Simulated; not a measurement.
**doublet [SiHBrF2]+ at 6 levels**

Aim: a comparison of 6 runs (UHF/STO-3G, UHF/3-21G, UB3LYP/6-31G*, U-revPBE/def2-SVPD, UPBE/def2-SVPD, UMP2/def2-SVPD) of doublet [SiHBrF2]+. 

Program for the calculation: unnamed code.

36 further runs of the same task are left out: 36 set aside as unsound or not needed. Runs told in other sessions of the task aren't counted.

**1. The molecule**

[SiHBrF2]+ has 5 atoms, charge +1, and is taken as a doublet. As SMILES of the parent species, `F[SiH](F)Br`. The shape is that of a PBE0-D4/def2-TZVP optimisation. That shape belongs to the parent species and isn't relaxed for this state.

Bond lengths: F1–Si2 1.578 Å, Si2–F3 1.578 Å, Si2–Br4 2.183 Å, Si2–H5 1.466 Å. Angles: F1–Si2–F3 107.6°, F1–Si2–Br4 109.1°, F3–Si2–Br4 109.1°, F1–Si2–H5 109.7°, F3–Si2–H5 109.7°, Br4–Si2–H5 111.6°.

**2. The energy at UHF/STO-3G (run 1)**

Contents of run.yaml:

```yaml
crystal:
  periodic: [false, false, false]
  atoms:
    - {symbol: F, position_ang: [-0.224900, -0.396300, 1.531900]}
    - {symbol: Si, position_ang: [0.124200, 0.002500, 0.045800]}
    - {symbol: F, position_ang: [0.210200, 1.576700, -0.017200]}
    - {symbol: Br, position_ang: [-1.476800, -0.678900, -1.271900]}
    - {symbol: H, position_ang: [1.417200, -0.577700, -0.330000]}
basis:
  gaussian: {orbitals: STO-3G}
magnetization: {spin_polarized: true, initial_magnetization: 1}
total_charge: 1
accuracy: high
output: {orbitals: {seedname: orbitals}}
hamiltonian: {xc: hf}
```

Run with:

```sh
$ dft run run.yaml --threads 1 --pin off --max-ram 2610MiB --events-out events.jsonl --progress --plain --runs-dir runs
```

What it wrote:

```text
Warning: RAYON_NUM_THREADS=1 ignored (pool sized by the plan → 1); use --threads N
Functional definition: HF
  name "HF"
  exchange = exact_x
  correlation = 0
637 factors; integrals over basis functions are off by at most 3.5e-8 eV
mean field evaluation 1: about -82355.8974 eV, gradient 2.2e1 eV
mean field evaluation 2: about -82355.9549 eV, gradient 2.2e1 eV
mean field evaluation 4: about -82360.9250 eV, gradient 1.8e0 eV
mean field evaluation 8: about -82361.0804 eV, gradient 1.2e-1 eV
mean field evaluation 16: about -82361.0775 eV, gradient 2.7e-8 eV
mean field evaluation 32: about -82361.0468 eV, gradient 4.1e-1 eV
mean field evaluation 64: about -82360.7798 eV, gradient 5.3e0 eV
mean field evaluation 96: about -82361.0773 eV, gradient 1.5e-1 eV
mean field -82361.07752064 eV, -3026.7137725400 hartree, gradient 2.7e-8 eV, S^2 0.751687; 4 other end points of the search recorded, 0 dependent functions left out
reference -82361.07752064 eV, -3026.7137725400 hartree; 34, 33 occupied and 4, 5 virtual orbitals, 637 factors
Total energy: -82361.07752064 eV, -3026.7137725400 hartree
```

It took 2.2 s on 1 thread of Arm Neoverse V1, shared host; peak memory 0.12 GiB.

**3. A single-point energy at UHF/3-21G (run 2)**

Contents of run.yaml:

```yaml
crystal:
  periodic: [false, false, false]
  atoms:
    - symbol: F
      position_ang: [-0.224900, -0.396300, 1.531900]
    - symbol: Si
      position_ang: [0.124200, 0.002500, 0.045800]
    - symbol: F
      position_ang: [0.210200, 1.576700, -0.017200]
    - symbol: Br
      position_ang: [-1.476800, -0.678900, -1.271900]
    - symbol: H
      position_ang: [1.417200, -0.577700, -0.330000]
basis:
  gaussian:
    orbitals: 3-21G-spherical.json
total_charge: 1
magnetization:
  spin_polarized: true
  initial_magnetization: 1
hamiltonian:
  xc: hf
accuracy: high
output: {orbitals: {seedname: orbitals}}
```

The basis set 3-21G is read from a file made from the Basis Set Exchange's data (not shown).

Run with:

```sh
$ dft run run.yaml --threads 1 --pin off --max-ram 2610MiB --events-out events.jsonl --progress --plain --runs-dir runs
```

What it wrote:

```text
Warning: RAYON_NUM_THREADS=1 ignored (pool sized by the plan → 1); use --threads N
[... 4 set-up lines as earlier in the session ...]
1008 factors; integrals over basis functions are off by at most 1.5e-8 eV
mean field evaluation 1: about -82868.7977 eV, gradient 3.9e1 eV
mean field evaluation 2: about -82868.8140 eV, gradient 3.9e1 eV
mean field evaluation 4: about -82874.1266 eV, gradient 1.7e0 eV
mean field evaluation 8: about -82874.2027 eV, gradient 2.8e-1 eV
mean field evaluation 16: about -82874.2113 eV, gradient 1.3e-6 eV
mean field evaluation 32: about -82874.1420 eV, gradient 1.4e-1 eV
mean field evaluation 64: about -82874.1420 eV, gradient 1.5e-1 eV
mean field evaluation 96: about -82874.2113 eV, gradient 2.0e-5 eV
mean field -82874.21134140 eV, -3045.5710926383 hartree, gradient 4.1e-8 eV, S^2 0.751771; 3 other end points of the search recorded, 0 dependent functions left out
reference -82874.21134140 eV, -3045.5710926383 hartree; 34, 33 occupied and 21, 22 virtual orbitals, 1008 factors
Total energy: -82874.21134140 eV, -3045.5710926383 hartree
```

It took 3.6 s on 1 thread of Arm Neoverse V1, shared host; peak memory 0.18 GiB.

Runs 3 to 4 aren't shown in full; the table further down has their settings and results.

**4. The energy at UPBE/def2-SVPD (run 5)**

Contents of input.yaml:

```yaml
crystal:
  periodic: [false, false, false]
  atoms:
    - {symbol: F, position_ang: [-0.224900, -0.396300, 1.531900]}
    - {symbol: Si, position_ang: [0.124200, 0.002500, 0.045800]}
    - {symbol: F, position_ang: [0.210200, 1.576700, -0.017200]}
    - {symbol: Br, position_ang: [-1.476800, -0.678900, -1.271900]}
    - {symbol: H, position_ang: [1.417200, -0.577700, -0.330000]}
basis:
  gaussian:
    orbitals: def2-SVPD
total_charge: 1
magnetization:
  spin_polarized: true
  initial_magnetization: 1
hamiltonian:
  xc: {name: PBE}
accuracy: high
output: {orbitals: {seedname: orbitals}}
```

Run with:

```sh
$ dft run input.yaml --threads 1 --pin off --max-ram 2610MiB --events-out events.jsonl --progress --plain --runs-dir runs
```

What it wrote:

```text
Warning: RAYON_NUM_THREADS=1 ignored (pool sized by the plan → 1); use --threads N
Functional definition: PBE
  name "PBE"
  parameter kappa = 0.804
  parameter beta = 0.06672455060314922
  exchange = pbe_x(kappa = kappa, mu = beta*pi^2/3)
  correlation = pbe_c(beta = beta)
2221 factors; integrals over basis functions are off by at most 4.6e-9 eV
mean field evaluation 1: about -83318.7438 eV, gradient 6.3e1 eV
mean field evaluation 2: about -83161.4071 eV, gradient 2.1e2 eV
mean field evaluation 4: about -83329.9319 eV, gradient 1.8e1 eV
mean field evaluation 8: about -83332.2538 eV, gradient 2.9e0 eV
mean field evaluation 16: about -83332.3421 eV, gradient 2.7e-2 eV
mean field evaluation 32: about -83332.3421 eV, gradient 4.8e-7 eV
mean field evaluation 64: about -83332.3319 eV, gradient 1.3e-1 eV
mean field -83332.34206975 eV, -3062.4070863730 hartree, gradient 9.0e-8 eV, S^2 0.752216; 8 other end points of the search recorded, 0 dependent functions left out
reference -83332.34207453 eV, -3062.4070865489 hartree; 34, 33 occupied and 85, 86 virtual orbitals, 2221 factors
Total energy: -83332.34207453 eV, -3062.4070865489 hartree
```

Run time: 63 s. Hardware: 1 thread of Arm Neoverse V1, shared host; peak memory 0.45 GiB.

**5. The energy at UMP2/def2-SVPD (run 6)**

Contents of run.yaml:

```yaml
crystal:
  periodic: [false, false, false]
  atoms:
    - {symbol: F, position_ang: [-0.224900, -0.396300, 1.531900]}
    - {symbol: Si, position_ang: [0.124200, 0.002500, 0.045800]}
    - {symbol: F, position_ang: [0.210200, 1.576700, -0.017200]}
    - {symbol: Br, position_ang: [-1.476800, -0.678900, -1.271900]}
    - {symbol: H, position_ang: [1.417200, -0.577700, -0.330000]}
basis:
  gaussian: {orbitals: def2-SVPD}
total_charge: 1
accuracy: high
correlation: {method: mp2, frozen_orbitals: {Br: 9, F: 1, H: 0, Si: 5}}
magnetization: {spin_polarized: true, initial_magnetization: 1}
```

Run with:

```sh
$ dft run run.yaml --threads 1 --pin off --max-ram 2610MiB --events-out events.jsonl --progress --plain --runs-dir runs
```

What it wrote:

```text
Warning: RAYON_NUM_THREADS=1 ignored (pool sized by the plan → 1); use --threads N
[... 4 set-up lines as earlier in the session ...]
2221 factors; integrals over basis functions are off by at most 4.6e-9 eV
mean field evaluation 1: about -83260.9330 eV, gradient 4.2e1 eV
mean field evaluation 2: about -83260.9803 eV, gradient 4.2e1 eV
mean field evaluation 4: about -83267.3764 eV, gradient 2.3e0 eV
mean field evaluation 8: about -83267.5099 eV, gradient 5.8e-1 eV
mean field evaluation 16: about -83267.5411 eV, gradient 3.6e-6 eV
mean field evaluation 32: about -83267.5199 eV, gradient 1.6e0 eV
mean field evaluation 64: about -83267.4990 eV, gradient 2.0e-2 eV
mean field -83267.54113967 eV, -3060.0256961162 hartree, gradient 5.3e-8 eV, S^2 0.757939; 5 other end points of the search recorded, 0 dependent functions left out
16 core orbitals not correlated: weight in the atoms' cores, before any rotation towards them, 1.000 or more for the frozen orbitals, at most 0.000 for the correlated occupied ones
reference -83267.54113967 eV, -3060.0256961162 hartree; 18, 17 occupied and 85, 86 virtual orbitals, 2221 factors
second order -18.80343855 eV of doubles, -0.00000000 eV of singles
Total energy: -83286.34457821 eV, -3060.7167097373 hartree
```

Run time: 28 s. Hardware: 1 thread of Arm Neoverse V1, shared host; peak memory 0.57 GiB.

**6. All runs side by side**

| run | level | frozen core orbitals | energy (Eh) | HOMO energy (eV) | LUMO energy (eV) | ⟨S²⟩ | wall time |
| --- | --- | --- | --- | --- | --- | --- | --- |
| 1 | UHF/STO-3G | – | -3026.713773 | -17.53 | -7.48 | 0.752 | 2.2 s |
| 2 | UHF/3-21G | – | -3045.571093 | -20.41 | -10.14 | 0.752 | 3.6 s |
| 3 | UB3LYP/6-31G* (spherical functions) | – | -3063.382211 | -16.42 | -14.56 | 0.753 | 33 s |
| 4 | U-revPBE/def2-SVPD | – | -3062.778975 | -15.09 | -15.01 | 0.752 | 74 s |
| 5 | UPBE/def2-SVPD | – | -3062.407087 | -15.12 | -15.08 | 0.752 | 63 s |
| 6 | UMP2/def2-SVPD | 16 | -3060.716710 | – | – | 0.758 | 28 s |

**7. Results**

| quantity | value |
| --- | --- |
| run 6: total energy | -3060.71671 Eh |
| run 6: correlation energy (16 core orbitals frozen) | -691.0 mEh |
| run 6: ⟨S²⟩ of the reference determinant | 0.758 |

**Reading.** Totals of different functionals can't be ranked against each other. In run 1 the basis is minimal, so the values are rough. All runs together took 3.4 min, the longest 74 s.
